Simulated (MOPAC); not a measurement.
# CH6ClNSi (SMILES C[SiH](N)Cl) at PM6-D3

Aim: the adiabatic ionisation energy of CH6ClNSi at PM6-D3, from 2 runs. 

The calculation is run with MOPAC 23.2.5.

6 further runs of the same task are left out: 6 set aside as unsound or not needed.

### Step 1. The structure to begin with

The species is CH6ClNSi (10 atoms), meant as a singlet with charge 0. As SMILES, `C[SiH](N)Cl`. All atoms were displaced at random from a relaxed shape. The run starts from this shape.

Bond lengths: C1–Si2 1.874 Å, Si2–N3 1.720 Å, Si2–Cl4 2.075 Å, C1–H5 1.078 Å, C1–H6 1.085 Å, C1–H7 1.086 Å, Si2–H8 1.477 Å, N3–H9 1.017 Å, N3–H10 1.001 Å. Some angles: C1–Si2–N3 109.2°, C1–Si2–Cl4 106.7°, N3–Si2–Cl4 114.5°, C1–Si2–H8 114.1°, N3–Si2–H8 106.9°, Cl4–Si2–H8 105.6°, Si2–C1–H5 109.8°, Si2–C1–H6 110.1°, Si2–C1–H7 110.5°, Si2–N3–H9 120.2°.

### Step 2. A geometry optimisation at PM6-D3

Input file job.mop:

```
PM6-D3 DISP EF GNORM=0.05 CYCLES=300 GRADIENTS MULLIK AUX(PRECISION=6) THREADS=1
CH6ClNSi optimise
C[SiH](N)Cl
C -0.930026 1 0.972744 1 -0.431776 1
Si -0.056347 1 -0.647286 1 -0.081349 1
N 1.199335 1 -0.376346 1 1.062090 1
Cl 0.588156 1 -1.385906 1 -1.909812 1
H -1.717930 1 0.815262 1 -1.149841 1
H -1.354412 1 1.372361 1 0.483823 1
H -0.232167 1 1.703155 1 -0.830773 1
H -0.932202 1 -1.693924 1 0.483952 1
H 1.855998 1 0.388551 1 0.929412 1
H 1.660890 1 -1.158851 1 1.481537 1
```

On the command line:

```
mopac job.mop
```

job.out, shortened:

```text
MOPAC v23.2.5
PM6-D3 CALCULATION RESULTS
[...]
 *  GNORM      - EXIT WHEN GRADIENT NORM DROPS BELOW 0.050
[...]
           Empirical Formula: C H6 N Si Cl  =    10 atoms
      MOLECULAR POINT GROUP   :   C1
[...]
 CYCLE:     1 TIME:   0.012 TIME LEFT:  2.00D  GRAD.:    50.246 HEAT: -70.87498
[...]
 CYCLE:    45 TIME:   0.004 TIME LEFT:  2.00D  GRAD.:     0.037 HEAT: -73.79531
[...]
     SCF FIELD WAS ACHIEVED
[...]
                              SUM =        -73.79531 KCAL/MOL = FINAL HEAT OF FORMATION
          TOTAL ENERGY            =       -713.91880 EV
          ELECTRONIC ENERGY       =      -2165.99810 EV
          CORE-CORE REPULSION     =       1452.07931 EV
          COSMO AREA              =        123.00 SQUARE ANGSTROMS
          COSMO VOLUME            =        112.69 CUBIC ANGSTROMS
          GRADIENT NORM           =          0.03748          =       0.01185 PER ATOM
          IONIZATION POTENTIAL    =         10.117374 EV
          HOMO LUMO ENERGIES (EV) =        -10.117  0.663
          NO. OF FILLED LEVELS    =         13
          MOLECULAR WEIGHT        =         95.6036         POINT GROUP:  C1
[...]
                             CARTESIAN COORDINATES
   1    C       -0.915144885     0.957876382    -0.433352028
   2   Si       -0.045863122    -0.630088973    -0.102675834
   3    N        1.241320981    -0.411658277     1.000805901
   4   Cl        0.568671000    -1.387601310    -1.887367906
   5    H       -1.735539125     0.780946085    -1.153869157
   6    H       -1.362465978     1.362603416     0.490586797
   7    H       -0.269774452     1.738159993    -0.862170027
   8    H       -0.929816397    -1.630099019     0.466815216
   9    H        1.763165231     0.440067717     1.141770699
  10    H        1.666940108    -1.162885300     1.528341920
           Empirical Formula: C H6 N Si Cl  =    10 atoms
[...]
              NET ATOMIC CHARGES AND DIPOLE CONTRIBUTIONS
  ATOM NO.   TYPE          CHARGE      No. of ELECS.   s-Pop       p-Pop       d-Pop
    1          C          -0.724996        4.7250     1.08082     3.64418
    2         Si           0.406999        3.5930     1.07766     1.48530     1.03004
    3          N          -0.566131        5.5661     1.47408     4.09205
    4         Cl          -0.204440        7.2044     1.99217     5.21006     0.00221
    5          H           0.194906        0.8051     0.80509
    6          H           0.190448        0.8096     0.80955
    7          H           0.186513        0.8135     0.81349
    8          H           0.028580        0.9714     0.97142
    9          H           0.241527        0.7585     0.75847
   10          H           0.246594        0.7534     0.75341
 DIPOLE           X         Y         Z       TOTAL
 POINT-CHG.    -0.057     0.359     2.235     2.265
 HYBRID         0.789     0.964    -0.181     1.259
 SUM            0.731     1.323     2.055     2.551
[...]
 * JOB ENDED NORMALLY *
[...]
```

Run time: 0.24 s. Hardware: 1 thread of Arm Neoverse N1, shared host.

Steps, from the record of the run:

```
step  energy from the first frame kept (eV)  largest force (eV/Å)
   0                                 0.0000                1.2922
   2                                -0.0680                1.2897
   4                                -0.1071                0.3532
   6                                -0.1130                0.5506
   8                                -0.1198                0.1650
  10                                -0.1231                0.1009
  12                                -0.1245                0.0679
  14                                -0.1256                0.0397
  16                                -0.1261                0.0254
  18                                -0.1262                0.0165
  20                                -0.1262                0.0125
  22                                -0.1263                0.0177
  24                                -0.1264                0.0131
  26                                -0.1265                0.0210
  28                                -0.1265                0.0084
  30                                -0.1266                0.0114
  32                                -0.1266                0.0047
  34                                -0.1266                0.0049
  36                                -0.1266                0.0063
  38                                -0.1266                0.0038
  40                                -0.1266                0.0017
  42                                -0.1266                0.0015
  44                                -0.1266                0.0010
```

After the run. Bond lengths: C1–Si2 1.840 Å, Si2–N3 1.709 Å, Si2–Cl4 2.034 Å, C1–H5 1.106 Å, C1–H6 1.103 Å, C1–H7 1.100 Å, Si2–H8 1.451 Å, N3–H9 1.009 Å, N3–H10 1.012 Å. Some angles: C1–Si2–N3 111.2°, C1–Si2–Cl4 107.8°, N3–Si2–Cl4 112.7°, C1–Si2–H8 112.2°, N3–Si2–H8 107.1°, Cl4–Si2–H8 105.8°, Si2–C1–H5 109.2°, Si2–C1–H6 110.9°, Si2–C1–H7 113.9°, Si2–N3–H9 126.0°.

(Part 1 of 2 ends here.)
